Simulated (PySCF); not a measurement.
# C8H8O: a tour of settings, part 2 of 2

PySCF 2.14.0. Atoms count from 0. The steps go on from the part before.

### 4 J couplings: PBE0/def2-SVP

The job: settings as JSON, then the geometry in Å.

```
{"job": {"kind": "j", "xc": "PBE0", "basis": "def2-SVP"}, "charge": 0, "multiplicity": 1}
C     -2.821194     0.684139    -0.345845
C     -1.990029    -0.262172     0.051981
C     -2.079150    -1.678230     0.452176
C     -0.749663    -1.763010     0.695586
C     -0.522155    -0.365258     0.315694
C      0.528321     0.455799     0.227595
C      1.894131     0.034389     0.568732
C      2.939590     1.105357     0.359103
O      2.170174    -1.070690     0.982897
H     -2.475233     1.677431    -0.574277
H     -3.876259     0.497272    -0.454475
H     -2.902585    -2.364433     0.519306
H     -0.079734    -2.528071     1.033665
H      0.390579     1.473482    -0.108885
H      2.699017     1.974823     0.967949
H      3.921363     0.728709     0.633579
H      2.945828     1.412493    -0.685230
```

Level: PBE0/def2-SVP indirect spin-spin coupling, non-relativistic, gas phase.

Output:

```text
coarse grid: 14736 points
cycle   1  E = -383.8572265032  dE =  1.518e+00  |g| = 7.995e-01  |ddm| = 4.757e+00
cycle   2  E = -383.4592967314  dE =  3.979e-01  |g| = 1.599e+00  |ddm| = 3.620e+00
cycle   3  E = -383.9913961931  dE = -5.321e-01  |g| = 1.751e-01  |ddm| = 2.887e+00
cycle   4  E = -383.9986424057  dE = -7.246e-03  |g| = 5.688e-02  |ddm| = 2.578e-01
cycle   5  E = -383.9992909297  dE = -6.485e-04  |g| = 2.555e-02  |ddm| = 8.302e-02
cycle   6  E = -383.9994633199  dE = -1.724e-04  |g| = 7.427e-03  |ddm| = 3.292e-02
cycle   7  E = -383.9994752944  dE = -1.197e-05  |g| = 2.760e-03  |ddm| = 8.707e-03
cycle   8  E = -383.9994770940  dE = -1.800e-06  |g| = 5.916e-04  |ddm| = 4.080e-03
final grid: 143848 points
cycle   9  E = -384.0638551777  dE = -2.216e-05  |g| = 1.174e-02  |ddm| = 5.130e-02
cycle  10  E = -384.0637874695  dE =  6.771e-05  |g| = 2.180e-02  |ddm| = 3.468e-02
cycle  11  E = -384.0638851451  dE = -9.768e-05  |g| = 2.423e-03  |ddm| = 2.465e-02
cycle  12  E = -384.0638864812  dE = -1.336e-06  |g| = 2.229e-04  |ddm| = 2.911e-03
cycle  13  E = -384.0638864881  dE = -6.813e-09  |g| = 1.560e-04  |ddm| = 3.973e-04
cycle  14  E = -384.0638864939  dE = -5.856e-09  |g| = 5.094e-05  |ddm| = 2.032e-04
cycle  15  E = -384.0638864946  dE = -6.994e-10  |g| = 8.996e-06  |ddm| = 6.401e-05
converged SCF energy = -384.0638864946

Indirect spin-spin couplings (Hz)
  i      j    bonds     total        FC       PSO       DSO        SD
  0 C    9 H    1    218.784   217.925     0.193     0.666         -
  0 C   10 H    1    219.248   218.398     0.201     0.649         -
  0 C   11 H    3      1.153     1.371     0.028    -0.246         -
  0 C   12 H    4      1.222     1.393     0.279    -0.450         -
  0 C   13 H    4     -1.152    -1.102    -0.144     0.094         -
  1 C    9 H    2     -9.471    -7.683    -1.410    -0.378         -
  1 C   10 H    2     -9.074    -7.311    -1.368    -0.395         -
  1 C   11 H    2      1.516     1.950    -0.065    -0.369         -
  1 C   12 H    3     17.496    17.857     0.196    -0.558         -
  1 C   13 H    3     10.032    10.102    -0.126     0.056         -
  1 C   15 H    5      0.155     0.221     0.139    -0.205         -
  2 C    9 H    3     17.960    18.238     0.190    -0.468         -
  2 C   10 H    3     12.736    12.871    -0.075    -0.060         -
  2 C   11 H    1    245.614   245.666    -0.872     0.820         -
  2 C   12 H    2     -3.038    -1.599    -0.845    -0.593         -
  2 C   13 H    4     -5.250    -5.236     0.340    -0.354         -
  2 C   15 H    6     -0.188    -0.113     0.144    -0.219         -
  3 C    9 H    4     -5.408    -5.347     0.314    -0.375         -
  3 C   10 H    4     -5.196    -5.201     0.380    -0.375         -
  3 C   11 H    2     -4.467    -2.876    -1.001    -0.589         -
  3 C   12 H    1    255.843   255.838    -0.898     0.903         -
  3 C   13 H    3     15.013    15.277     0.165    -0.430         -
  4 C    9 H    3     11.447    11.541    -0.112     0.018         -
  4 C   10 H    3     16.435    16.625     0.210    -0.400         -
  4 C   11 H    3     18.229    18.681     0.110    -0.561         -
  4 C   12 H    2     -0.126     0.390    -0.218    -0.298         -
  4 C   13 H    2     -8.504    -6.843    -1.444    -0.217         -
  4 C   15 H    4      1.977     2.060     0.201    -0.285         -
  5 C    9 H    4     -1.171    -1.125    -0.178     0.132         -
  5 C   10 H    4     -1.661    -1.559     0.186    -0.288         -
  5 C   11 H    4      1.050     1.157     0.300    -0.407         -
  5 C   12 H    3      0.738     0.958    -0.051    -0.168         -
  5 C   13 H    1    216.837   215.696     0.097     1.043         -
  5 C   14 H    3      0.301     0.283    -0.083     0.101         -
  5 C   15 H    3      6.842     6.973     0.268    -0.399         -
  5 C   16 H    3      0.187     0.169    -0.081     0.099         -
  6 C    9 H    5      0.571     0.589     0.034    -0.052         -
  6 C   10 H    5      0.691     0.771     0.123    -0.203         -
  6 C   11 H    5      1.327     1.407     0.172    -0.251         -
  6 C   12 H    4     -0.765    -0.600    -0.154    -0.011         -
  6 C   13 H    2     -0.295     0.269    -0.530    -0.034         -
  6 C   14 H    2     -9.531    -9.466    -0.114     0.049         -
  6 C   15 H    2     -8.407    -8.043    -0.334    -0.030         -
  6 C   16 H    2     -9.501    -9.437    -0.111     0.048         -
  7 C   12 H    5      0.179     0.220     0.149    -0.190         -
  7 C   13 H    3      0.067    -0.048    -0.024     0.139         -
  7 C   14 H    1    160.271   158.590     0.980     0.701         -
  7 C   15 H    1    175.872   174.431     0.754     0.687         -
  7 C   16 H    1    160.434   158.756     0.978     0.700         -
  8 O    9 H    6      0.339     0.267    -0.023     0.094         -
  8 O   10 H    6      0.364     0.301    -0.052     0.115         -
  8 O   11 H    6      1.130     1.058    -0.034     0.106         -
  8 O   12 H    5     -1.024    -1.061     0.248    -0.211         -
  8 O   13 H    3     -3.551    -4.315     0.440     0.324         -
  8 O   14 H    3     -4.580    -5.121     0.286     0.255         -
  8 O   15 H    3     -1.460    -2.118     0.643     0.015         -
  8 O   16 H    3     -4.566    -5.104     0.284     0.254         -
  9 H   10 H    2     -6.468    -5.732     2.749    -3.485         -
  9 H   11 H    4     -1.711    -1.055     1.078    -1.733         -
  9 H   12 H    5      1.028     1.551     0.942    -1.464         -
  9 H   13 H    5      0.919     0.442    -1.122     1.598         -
 10 H   11 H    4     -0.535    -0.551    -0.056     0.072         -
 10 H   12 H    5      0.879     1.375     0.924    -1.420         -
 10 H   13 H    5      0.246     0.566     0.561    -0.882         -
 10 H   14 H    7     -0.171     0.005     0.360    -0.536         -
 10 H   15 H    7     -0.212     0.026     0.505    -0.742         -
 10 H   16 H    7     -0.175     0.001     0.359    -0.535         -
 11 H   12 H    3      2.098     2.757     0.922    -1.581         -
 11 H   13 H    5      0.900     1.393     0.927    -1.420         -
 11 H   14 H    7     -0.299    -0.037     0.496    -0.757         -
 11 H   15 H    7     -0.198     0.067     0.527    -0.792         -
 11 H   16 H    7     -0.310    -0.052     0.486    -0.744         -
 12 H   13 H    4     -1.595    -0.937     1.075    -1.733         -
 12 H   14 H    6     -0.262    -0.003     0.512    -0.771         -
 12 H   15 H    6     -0.219    -0.024     0.410    -0.605         -
 12 H   16 H    6     -0.243     0.005     0.487    -0.736         -
 13 H   14 H    4      0.453     0.037    -0.667     1.084         -
 13 H   15 H    4      0.351     0.797     1.127    -1.573         -
 13 H   16 H    4      0.396     0.004    -0.611     1.003         -
 14 H   15 H    2    -12.738   -12.212     2.127    -2.653         -
 14 H   16 H    2    -16.531   -16.142     2.132    -2.520         -
 15 H   16 H    2    -12.781   -12.257     2.127    -2.651         -
```

Wall time 19 s (1 thread of AMD EPYC 7B13, shared host); peak memory 0.86 GiB.

A normal end doesn't make this result sound: the state lies near a triplet instability (lowest triplet Hessian root 0.050 Eh), which can inflate the couplings, so they are set aside. Its HOMO lies at -7.00 eV, against -7.08 eV in step 2 (PBE0/pcSseg-1), a different level, so the two don't compare directly.

### 5 Shielding tensors: wB97X-D/pcSseg-1

Settings changed since step 4:

```diff
@@ -1,4 +1,4 @@
-{"job": {"kind": "j", "xc": "PBE0", "basis": "def2-SVP"}, "charge": 0, "multiplicity": 1}
+{"job": {"kind": "nmr", "xc": "wB97X-D", "basis": "pcSseg-1", "pop": false, "scf": {"max_cycle": 98}}, "charge": 0, "multiplicity": 1}
 C     -2.821194     0.684139    -0.345845
-C     -1.990029    -0.262172     0.051981
+C     -1.158864    -1.208483     0.449807
 C     -2.079150    -1.678230     0.452176
```

With the program's defaults for keys left out, this is: GIAO wB97X-D/pcSseg-1 NMR shielding, non-relativistic, gas phase.

Output:

```text
final grid: 143848 points
cycle   1  E = -381.8209733885  dE =  6.219e+00  |g| = 1.627e+00  |ddm| = 5.240e+00
cycle   2  E = -380.7344288021  dE =  1.087e+00  |g| = 2.576e+00  |ddm| = 8.155e+00
cycle   3  E = -382.2165004149  dE = -1.482e+00  |g| = 5.524e-01  |ddm| = 5.392e+00
cycle   4  E = -382.3101258484  dE = -9.363e-02  |g| = 1.936e-01  |ddm| = 1.552e+00
cycle   5  E = -382.3193208980  dE = -9.195e-03  |g| = 1.018e-01  |ddm| = 3.290e-01
cycle   6  E = -382.3216653845  dE = -2.344e-03  |g| = 2.444e-02  |ddm| = 1.792e-01
cycle   7  E = -382.3222400928  dE = -5.747e-04  |g| = 1.176e-02  |ddm| = 8.525e-02
cycle   8  E = -382.3225385856  dE = -2.985e-04  |g| = 1.103e-02  |ddm| = 7.850e-02
cycle   9  E = -382.3227034546  dE = -1.649e-04  |g| = 6.112e-03  |ddm| = 8.666e-02
cycle  10  E = -382.3227504870  dE = -4.703e-05  |g| = 1.732e-03  |ddm| = 6.644e-02
cycle  11  E = -382.3227540240  dE = -3.537e-06  |g| = 8.434e-04  |ddm| = 1.547e-02
cycle  12  E = -382.3227547414  dE = -7.174e-07  |g| = 3.772e-04  |ddm| = 4.172e-03
cycle  13  E = -382.3227549756  dE = -2.342e-07  |g| = 3.097e-04  |ddm| = 2.171e-03
cycle  14  E = -382.3227551036  dE = -1.281e-07  |g| = 1.174e-04  |ddm| = 2.674e-03
cycle  15  E = -382.3227551186  dE = -1.496e-08  |g| = 7.306e-05  |ddm| = 1.159e-03
cycle  16  E = -382.3227551203  dE = -1.655e-09  |g| = 2.480e-05  |ddm| = 3.586e-04
cycle  17  E = -382.3227551209  dE = -6.680e-10  |g| = 1.681e-05  |ddm| = 3.087e-04
converged SCF energy = -382.3227551209

GIAO shielding tensors (ppm)
atom      isotropic    diamagn.    paramagn.     s11        s22        s33       span
  0 C    -1731.401     259.889   -1991.289  -5221.193   -193.441    220.432   5441.625
  1 C        8.335     248.284    -239.949    -72.715    -21.091    118.812    191.527
  2 C       -3.325     269.241    -272.566   -371.900    110.630    251.294    623.194
  3 C      130.436     234.069    -103.632     29.529     57.051    304.729    275.200
  4 C      175.842     230.782     -54.941     28.373     68.721    430.431    402.058
  5 C      122.146     261.996    -139.850     63.932    144.210    158.297     94.365
  6 C      -31.126     245.477    -276.603   -148.992    -52.067    107.681    256.673
  7 C      153.123     250.343     -97.221    131.628    134.496    193.245     61.616
  8 O     -285.595     403.556    -689.151   -855.163   -366.938    365.316   1220.478
  9 H      -70.738      31.578    -102.316   -287.585     28.493     46.879    334.464
 10 H      -71.653      31.985    -103.639   -284.996     26.987     43.048    328.044
 11 H       10.099      36.273     -26.174    -18.197     23.790     24.705     42.902
 12 H       22.676      32.613      -9.937     17.246     21.304     29.478     12.232
 13 H       23.779      32.557      -8.778     20.977     22.636     27.725      6.748
 14 H       28.970      27.998       0.972     26.663     27.559     32.687      6.024
 15 H       29.697      26.641       3.056     26.137     28.644     34.310      8.173
 16 H       28.995      28.592       0.404     26.778     27.581     32.627      5.849
```

Wall time 39 s (1 thread of AMD EPYC 7B13, shared host); peak memory 0.89 GiB.

The run ended normally, but its values are not to be used for the molecule: one atom of the first bond was moved so that the bond is 2.0 times as long. Its HOMO lies at -5.77 eV, against -7.08 eV in step 2 (PBE0/pcSseg-1), a different level, so the two don't compare directly.

### 6 TDDFT and polarisability: BHandHLYP/IGLO-II

Settings changed since step 5:

```diff
@@ -1,4 +1,4 @@
-{"job": {"kind": "nmr", "xc": "wB97X-D", "basis": "pcSseg-1", "pop": false, "scf": {"max_cycle": 98}}, "charge": 0, "multiplicity": 1}
+{"job": {"kind": "uv", "xc": "BHandHLYP", "basis": "IGLO-II", "nstates": 12, "ntriplets": 5, "tda": false, "scf": {"conv": 1e-11}}, "charge": 0, "multiplicity": 1}
 C     -2.821194     0.684139    -0.345845
-C     -1.158864    -1.208483     0.449807
+C     -1.990029    -0.262172     0.051981
 C     -2.079150    -1.678230     0.452176
```

Level: TDDFT BHandHLYP/IGLO-II, vertical, gas phase, core orbitals frozen in the response.

Output:

```text
final grid: 143848 points
cycle   1  E = -384.5052711297  dE =  1.924e+00  |g| = 8.196e-01  |ddm| = 3.469e+00
cycle   2  E = -384.3591995233  dE =  1.461e-01  |g| = 1.260e+00  |ddm| = 1.926e+00
cycle   3  E = -384.6505564660  dE = -2.914e-01  |g| = 9.600e-02  |ddm| = 1.353e+00
cycle   4  E = -384.6523087715  dE = -1.752e-03  |g| = 5.640e-02  |ddm| = 1.077e-01
cycle   5  E = -384.6530421639  dE = -7.334e-04  |g| = 1.778e-02  |ddm| = 5.319e-02
cycle   6  E = -384.6531211718  dE = -7.901e-05  |g| = 4.711e-03  |ddm| = 1.634e-02
cycle   7  E = -384.6531283365  dE = -7.165e-06  |g| = 1.828e-03  |ddm| = 6.567e-03
cycle   8  E = -384.6531293322  dE = -9.957e-07  |g| = 6.779e-04  |ddm| = 3.132e-03
cycle   9  E = -384.6531294650  dE = -1.329e-07  |g| = 1.663e-04  |ddm| = 1.099e-03
cycle  10  E = -384.6531294722  dE = -7.143e-09  |g| = 7.852e-05  |ddm| = 2.568e-04
cycle  11  E = -384.6531294737  dE = -1.509e-09  |g| = 1.617e-05  |ddm| = 9.439e-05
cycle  12  E = -384.6531294737  dE = -6.958e-11  |g| = 1.039e-05  |ddm| = 1.945e-05
cycle  13  E = -384.6531294738  dE = -2.717e-11  |g| = 2.266e-06  |ddm| = 1.108e-05
cycle  14  E = -384.6531294738  dE = -2.387e-12  |g| = 6.819e-07  |ddm| = 4.053e-06
converged SCF energy = -384.6531294738

Static polarisability (au): isotropic 95.070, principal 47.248 99.890 138.071

Singlet excitations
state   eV       nm        f      main configurations
  1   4.1156    301.3   0.00009   H-2->L 0.80, H-2->L+3 0.12
  2   4.6510    266.6   0.09541   H->L 0.84, H-1->L 0.15
  3   5.3633    231.2   0.52292   H-1->L 0.78, H->L 0.13
  4   5.7620    215.2   0.06748   H->L+1 0.67, H-1->L+1 0.27
  5   6.5222    190.1   0.50486   H-1->L+1 0.72, H->L+1 0.24
  6   6.7243    184.4   0.00022   H-2->L+1 0.61, H-2->L 0.14, H-2->L+3 0.12
  7   7.2241    171.6   0.00009   H-3->L 0.63, H-2->L+1 0.20
  8   7.3717    168.2   0.00056   H-5->L 0.86
  9   7.6309    162.5   0.01109   H->L+2 0.65, H->L+4 0.23
 10   7.7248    160.5   0.00153   H-2->L+3 0.43, H-3->L+1 0.16, H-3->L 0.16
 11   7.8320    158.3   0.00030   H-1->L+2 0.58, H->L+4 0.15, H->L+2 0.12
 12   8.0188    154.6   0.03821   H->L+3 0.68, H-1->L+3 0.14, H-4->L 0.14

Triplet excitations (Tamm-Dancoff, eV): 2.7752 3.5052 3.6609 4.1231 5.2895
```

Run time: 48 s. Hardware: 1 thread of AMD EPYC 7B13, shared host; peak memory 1 GiB.

Key values: HOMO -7.82 eV, LUMO -0.79 eV; lowest singlet 4.12 eV.

### 7 Side by side: electronic excitations

Excitations and ground-state properties, with basis size and wall time:

```csv
run,lowest singlet (eV),brightest (eV),f,gap (eV),α (Å³),μ (D),functions,time
PBE0/def2-SVPD,3.53,6.22,0.464,5.12,15.37,2.53,247,37 s
BHandHLYP/IGLO-II,4.12,5.36,0.523,7.03,14.09,2.56,246,48 s
```

### 8 Summary of results

This closing draws on all 2 parts.

| quantity | value |
| --- | --- |
| ¹³C shifts against TMS (PBE0/pcSseg-1) | 200.2, 165.3, 163.5, 159.6, 155.9, 110.4, 101.1, 34.9 ppm |
| ¹H shifts against TMS (PBE0/pcSseg-1, means over atoms taken as alike) | 8.20, 7.60, 5.90, 5.06, 5.00, 2.28 ppm |
| ¹⁷O shifts against H2O (PBE0/pcSseg-1) | 638.9 ppm |
| lowest singlet (PBE0/def2-SVPD) | 3.53 eV (351 nm), f = 0.000 |
| brightest single state of those computed | state 6, 6.22 eV, f = 0.464 |
| lowest triplet | 2.79 eV |
| range of the lowest singlet | 3.53 to 4.12 eV |
| property runs in this session | 5, of which 0 failed and 2 gave unsound results |

Single values in the summary come from the first sound run of each kind (PBE0/pcSseg-1; PBE0/def2-SVPD), which need not be the best level. The most deshielded carbon is C6 (ketone carbonyl carbon), at 200.2 ppm: the double bond to the heteroatom, with no lone-pair donor beside it, deshields it most. At PBE0/pcSseg-1: Shielding is most anisotropic at O8 (span 1237 ppm, paramagnetic term -707 ppm). The first singlet state (HOMO−1→LUMO 0.94) lies at 3.53 eV and is dark; of the 6 states computed, the strongest absorption comes from state 6 at 6.22 eV (the last computed, so partners may be missing). The lowest triplet lies 0.74 eV below the lowest singlet (triplets in Tamm-Dancoff, singlets in full TDDFT). The lowest singlet runs from 3.53 eV (PBE0/def2-SVPD) to 4.12 eV (BHandHLYP/IGLO-II), while the orbital gap spans 5.12 to 7.03 eV. The lowest state need not be the same one in every run. The runs solved for a few states only, so the brightest column depends on that window.
